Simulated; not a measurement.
# SnCl3: a trial structure relaxed, part 2 of 2

Aim: relax SnCl3 from this start, ReO3 type (Pm-3m, No. 221), and see where it ends.

DFT PBE, scalar-relativistic, plane waves, PAW. The steps go on from the part before.

## 4. Relaxation repeated from the new cell (candidate A)

The input, input.yaml:

```yaml
crystal:
  lattice:
    - [5.2221995509, 0.0, 0.0]
    - [0.0, 5.2221995509, 0.0]
    - [0.0, 0.0, 5.2221995509]
  atoms:
    - { symbol: Sn, position: [0.0, 0.0, 0.0] }
    - { symbol: Cl, position: [0.5, 0.0, 0.0] }
    - { symbol: Cl, position: [0.0, 0.5, 0.0] }
    - { symbol: Cl, position: [0.0, 0.0, 0.5] }
basis:
  ecutwfc: 420
kpoints:
  mp_grid: { grid: [10, 10, 10] }
hamiltonian:
  xc: pbe
scf:
  occupations: { method: gaussian, width: 0.1 }
output:
  forces: true
  stress: true
  eigenvalues: true
relax:
  adjacent_minimum: "off"
  f_tol: 0.01
  max_steps: 80
  cell: { stress_tol: 0.05 }
```

Command:

```console
$ dft run input.yaml --threads 1 --pin off --max-ram 2560MiB --backend cpu --events-out ev --progress --plain --runs-dir out
```

Output:

```text
Warning: RAYON_NUM_THREADS=1 ignored (pool sized by the plan → 1); use --threads N
Engine: dft, aarch64-unknown-linux-gnu
Pseudopotentials: kind: paw
Pseudopotential: Sn, paw, valence charge 14, recommended cutoff 420 eV (normal), Sn.paw
Pseudopotential: Cl, paw, valence charge 7, recommended cutoff 420 eV (normal), Cl.paw
Functional definition: PBE
  parameter kappa = 0.804
  parameter beta = 0.06672455060314922
  exchange = pbe_x(kappa = kappa, mu = beta*pi^2/3)
  correlation = pbe_c(beta = beta)
Crystal: 4 atoms, lattice volume = 142.417 Å³
Basis set: ecut = 420 eV, 2801 PW (Γ), exchange–correlation on 72×72×72 points (8 copies of the dense FFT grid, shifted against one another)
Bands: 22, of which v1, the nominal top of the filled ones, is band 18 counted from 1 (17 counted from 0)
Symmetry: 48 space group operations
Space group: Pm-3m (ITA 221), of the structure as read, at distance tolerance 5.2e-5 Å
k-points: 56 of 1000
Non-local potential: Sn, projectors of the file, l = 0: 2, l = 1: 2, l = 2: 2, l = 3: 2
Non-local potential: Cl, projectors of the file, l = 0: 2, l = 1: 2, l = 2: 2
PAW form: soft (Blöchl's): semilocal exchange-correlation on the pseudo side does not see the compensation charge
PAW one-centre angular grid: Sn, 590 points (default); XC on 64 Gauss nodes
PAW one-centre angular grid: Cl, 110 points (default); XC on 64 Gauss nodes
Initial density: superposition of atomic densities (neutral atoms: chi_scale 0, normalization atom), corrected by the library's trained network
Initial wavefunctions: pseudopotential atomic-orbital guess
Functional: x = pbe(κ = 0.804, μ = 0.2195149727645171), c = pbe(β = 0.06672455060314922)
SCF iter   1: F=—  HF=-9266.080931 eV  |F-HF|=—  |Δ(HF+E_count)|=         —  Δρ=2.34e-3  dr2=2.32e-2  ethr=1.77e-3  ⟨swp⟩=6.6  Hψ=6705  notcnv=0
preconditioner: auto → none  [metal: Δε(μ)=0.098 eV  Ē_g=15.292 eV  σ=0.100 eV  W_gap=0.47  n_scr=26 (ndim 8)  ℏωp=18.4 eV  f_vac=0.280  D(μ)=0.59/eV (n_scr^D=0)  sad-step TF]
SCF iter   2: F=—  HF=-9266.076933 eV  |F-HF|=—  |Δ(HF+E_count)|=   4.00e-3  Δρ=1.49e-3  dr2=1.27e-2  ethr=6.63e-5  ⟨swp⟩=1.1  Hψ=1689  notcnv=0
SCF iter   3: F=—  HF=-9266.077509 eV  |F-HF|=—  |Δ(HF+E_count)|=   5.76e-4  Δρ=6.82e-4  dr2=1.04e-3  ethr=3.63e-5  ⟨swp⟩=2.4  Hψ=2148  notcnv=0
SCF iter   4: F=—  HF=-9266.078510 eV  |F-HF|=—  |Δ(HF+E_count)|=   1.00e-3  Δρ=1.12e-4  dr2=3.00e-5  ethr=2.96e-6  ⟨swp⟩=2.0  Hψ=2248  notcnv=0
SCF iter   5: F=—  HF=-9266.078504 eV  |F-HF|=—  |Δ(HF+E_count)|=   6.32e-6  Δρ=2.92e-5  dr2=9.15e-7  ethr=8.58e-8  ⟨swp⟩=2.1  Hψ=1709  notcnv=0
SCF iter   6: F=-9266.078503 eV  HF=-9266.078503 eV  |F-HF|=2.19e-8  |Δ(HF+E_count)|=   4.96e-7  Δρ=3.83e-6  dr2=2.65e-8  ethr=2.86e-10  ⟨swp⟩=9.2  Hψ=6385  notcnv=0
SCF 1 converged in 6 iterations: F = -9266.078503 eV  dr2 = 2.65e-8
relax step   1: F+E_penalty+E_count = -9266.07850317 eV  Δ(F+E_penalty+E_count) = +0.000e0 eV  max|allowed force component| = 5.169e-30 eV/Å  Δτ_max = 0.0000 Å  P = -0.034 GPa  Ω = 142.417 Å³  (6 SCF iters, dr2 threshold 1.00e-7 eV, accepted)
Initial density: handed on by an earlier stage of this run
Initial wavefunctions: pseudopotential atomic-orbital guess (no wavefunctions were taken with the density)
iter 1 solved again at ethr=3.21e-7 eV; its pass at ethr=3.10e-3 eV (dr2=1.12e-4 eV) is discarded
SCF iter   1: F=—  HF=-9266.078469 eV  |F-HF|=—  |Δ(HF+E_count)|=         —  Δρ=4.48e-6  dr2=3.03e-8  ethr=3.21e-7  ⟨swp⟩=3.2  Hψ=10102  notcnv=0
eigensolver tolerance schedule: the retry pair's looser diagonalisation over-reported the residual by 3697.41 of it (diagonalisation noise at 0.62 of the residual, at the tolerance the schedule requests for it); recorded, not acted on — ethr = c·dr2/N_el stays at c = 1.0e-1
preconditioner: auto → none  [metal: Δε(μ)=0.087 eV  Ē_g=15.290 eV  σ=0.100 eV  W_gap=0.44  n_scr=26 (ndim 8)  ℏωp=18.4 eV  f_vac=0.272  D(μ)=0.61/eV (n_scr^D=0)]
SCF iter   2: F=—  HF=-9266.078503 eV  |F-HF|=—  |Δ(HF+E_count)|=   3.43e-5  Δρ=1.86e-6  dr2=3.35e-9  ethr=8.67e-11  ⟨swp⟩=3.5  Hψ=3081  notcnv=0
SCF iter   3: F=—  HF=-9266.078503 eV  |F-HF|=—  |Δ(HF+E_count)|=  3.17e-10  Δρ=8.83e-7  dr2=7.14e-10  ethr=9.58e-12  ⟨swp⟩=2.1  Hψ=2033  notcnv=0
SCF iter   4: F=—  HF=-9266.078503 eV  |F-HF|=—  |Δ(HF+E_count)|=  4.73e-10  Δρ=3.03e-7  dr2=1.07e-10  ethr=2.04e-12  ⟨swp⟩=2.0  Hψ=2203  notcnv=0
SCF iter   5: F=-9266.078503 eV  HF=-9266.078503 eV  |F-HF|=1.82e-12  |Δ(HF+E_count)|=  3.82e-11  Δρ=1.02e-7  dr2=7.67e-12  ethr=1.00e-12  ⟨swp⟩=6.6  Hψ=5245  notcnv=0
SCF 2 converged in 5 iterations: F = -9266.078503 eV  dr2 = 7.67e-12
relax step   2: F+E_penalty+E_count = -9266.07850318 eV  Δ(F+E_penalty+E_count) = -1.364e-8 eV  max|allowed force component| = 5.144e-30 eV/Å  Δτ_max = 0.0000 Å  P = -0.034 GPa  Ω = 142.417 Å³  stress off target by 3.44e-2 GPa  SCF on the basis re-selected at this cell (its energy is not comparable with the rows above)  (5 SCF iters)
basis re-selected at this cell: Δ(F+E_penalty+E_count) = -1.364e-8 eV, ΔP = -0.000 GPa vs the last step (what re-selecting the basis moved, of the pressure what is left beyond the Pulay correction that the steps carried, after the strain that the cell walked since its last selection, with what the two solves' SCF thresholds leave and, on support functions, any second-order correction that the steps lacked; it is no measure of the basis error at this ecutwfc). This SCF's stress stands 3.44e-2 GPa from its target on what of the cell is left free (relax.cell.stress_tol is 5.00e-2 GPa) and its largest allowed force component is 5.14e-30 eV/Å (relax.f_tol is 1.00e-2 eV/Å): within both
SCF converged after 5 iterations
Free energy (F): -9266.078503 eV
Harris-Foulkes:  -9266.078503 eV  (|F-HF|=1.82e-12)
Internal energy: -9266.075443 eV  (E = F + TS)
E sigma→0 (E₀):  -9266.076973 eV
Entropy (-TS):   -0.003060 eV (-0.765 meV/atom)
Fermi energy:    1.017179 eV
--- Per-component energies (eV) ---
  E_band       = -319.316870
  E_kinetic    = 666.424976
  E_local      = -2794.533027  (includes V_loc(G=0)·N_el)
  E_nonlocal   = 53.811684
  E_hartree    = 1280.579306
  E_xc         = -701.634364
  E_vxc        = -458.985184  (∫ρ·V_xc dr)
  E_paw        = -6115.100548  (= ΣΔE_a)
  E_vpaw       = -347.194302  (= ΣTr[D̂ρ^β])
  E_aug_tail   = 0.000272  (compensation charges beyond the density's cutoff)
  E_ewald      = -1655.623744
  E_smearing   = -0.003060  (= −TS)
  E_closure    = 0.000000  (closes the sum)
  Σ components = -9266.078503   (vs F -9266.078503, Δ=0.00e0)
--- Forces (eV/Å), atoms counted from 1 ---
  atom   1  Sn    -0.00000000    -0.00000000     0.00000000
  atom   2  Cl     0.00000000    -0.00000000     0.00000000
  atom   3  Cl     0.00000000     0.00000000     0.00000000
  atom   4  Cl     0.00000000    -0.00000000     0.00000000
  max |Σ_I F_I| component: 7.95e-30 eV/Å
--- Stress (GPa, compression-positive) ---
       -0.034449       0.000000       0.000000
        0.000000      -0.034449       0.000000
        0.000000       0.000000      -0.034449
  P = ⅓ Tr σ = -0.0344 GPa (-0.344 kbar)
--- Band table (eV; the first three rows and the last of 56) ---
  k-point 0: bands = ["-20.5233", "-20.5233", "-20.4281", "-20.4281", "-20.4281", "-13.9685", "-12.8997", "-12.8997", "-3.8685", "-3.8685", "-3.8685", "-3.2067", "-0.6956", "-0.6956", "-0.6956", "-0.6754", "-0.6754", "-0.6754", "6.5216", "8.5539", "8.5539", "8.5539"]
  k-point 1: bands = ["-20.5233", "-20.5214", "-20.4282", "-20.4282", "-20.4281", "-13.9502", "-12.9282", "-12.8994", "-4.2399", "-3.8573", "-3.8573", "-2.7435", "-0.7109", "-0.7109", "-0.6847", "-0.6817", "-0.6817", "-0.6680", "6.6096", "8.4452", "8.4452", "8.5755"]
  k-point 2: bands = ["-20.5233", "-20.5163", "-20.4283", "-20.4283", "-20.4281", "-13.8967", "-13.0085", "-12.8986", "-4.7002", "-3.8272", "-3.8272", "-2.0770", "-0.7672", "-0.7672", "-0.7090", "-0.6825", "-0.6825", "-0.5256", "6.8597", "7.6226", "8.2881", "8.2881"]
  k-point 55: bands = ["-20.4922", "-20.4922", "-20.4295", "-20.4295", "-20.4295", "-13.2981", "-13.2981", "-13.2981", "-7.5691", "-1.7012", "-1.7012", "-1.7012", "-1.5142", "-1.5142", "-0.1066", "-0.1066", "-0.1066", "3.7051", "3.7051", "3.7051", "3.9154", "7.7245"]
--- Relaxed structure (1 steps of the walk, 1 accepted, 1 SCFs on fresh bases) ---
  F+E_penalty+E_count = -9266.07850318 eV   max|allowed force component| = 5.144e-30 eV/Å   (the final SCF, on the basis selected at the relaxed cell)
  cell:  # Å, volume = 142.4165 Å³
    - [5.2221995509, 0.0, 0.0]
    - [0.0, 5.2221995509, 0.0]
    - [0.0, 0.0, 5.2221995509]
  atoms:
    - { symbol: Sn, position: [0.0, 0.0, 0.0] }
    - { symbol: Cl, position: [0.5, 0.0, 0.0] }
    - { symbol: Cl, position: [0.0, 0.5, 0.0] }
    - { symbol: Cl, position: [0.0, 0.0, 0.5] }
```

It took 25 s on 1 thread of Arm Neoverse V1, shared host; peak memory 0.45 GiB.

The steps of the relaxation:

| step | energy from step 1 (eV/cell) | largest force component (eV/Å) | pressure (GPa) | volume (Å³) |
| --- | --- | --- | --- | --- |
| 1 | 0.0000 | 0.0000 | -0.03 | 142.42 |
| 2 | 0.0000 | 0.0000 | -0.03 | 142.42 |

Step 1 is the start. Step 2 repeats the geometry before it on a plane-wave basis chosen anew for that cell, so its energy need not be comparable with the rows above.

|  | before | after | change |
| --- | --- | --- | --- |
| a (Å) | 5.222 | 5.222 | 0.0 % |
| b (Å) | 5.222 | 5.222 | 0.0 % |
| c (Å) | 5.222 | 5.222 | 0.0 % |
| volume (Å³/atom) | 35.60 | 35.60 | 0.0 % |
| shortest distance (Å) | 2.611 | 2.611 | 0.0 % |
| space group (0.01 Å) | Pm-3m | Pm-3m | same |

Forces and stress were held to the start's 48 operations: a distortion of lower symmetry was not tested.

## 5. Results

This closing draws on all 2 parts.

Formation energies count from the elements, computed with the same settings in runs not shown here.

Rows marked E are candidates relaxed earlier by the same steps.

| candidate | start | space group at the end | atoms | volume (Å³/atom) | energy above the lowest (meV/atom) | gap on the mesh (eV) | formation energy (eV/atom) |
| --- | --- | --- | --- | --- | --- | --- | --- |
| A | ReO3 type (Pm-3m, No. 221) | Pm-3m | 4 | 35.60 | 0.0 | 0.00 | -0.883 |
| E1 | Cu3Au (L1_2) type (Pm-3m, No. 221) | Pm-3m | 4 | 23.54 | 548.5 | 0.00 | -0.334 |

What this shows: A (Pm-3m) is lowest, 549 meV/atom under E1. The ranking holds among these candidates alone. With -0.88 eV/atom the lowest lies under the elements, which doesn't yet make it stable against other compounds of them. The final runs have no spin polarisation, so no magnetic state was tried and one may lie lower.
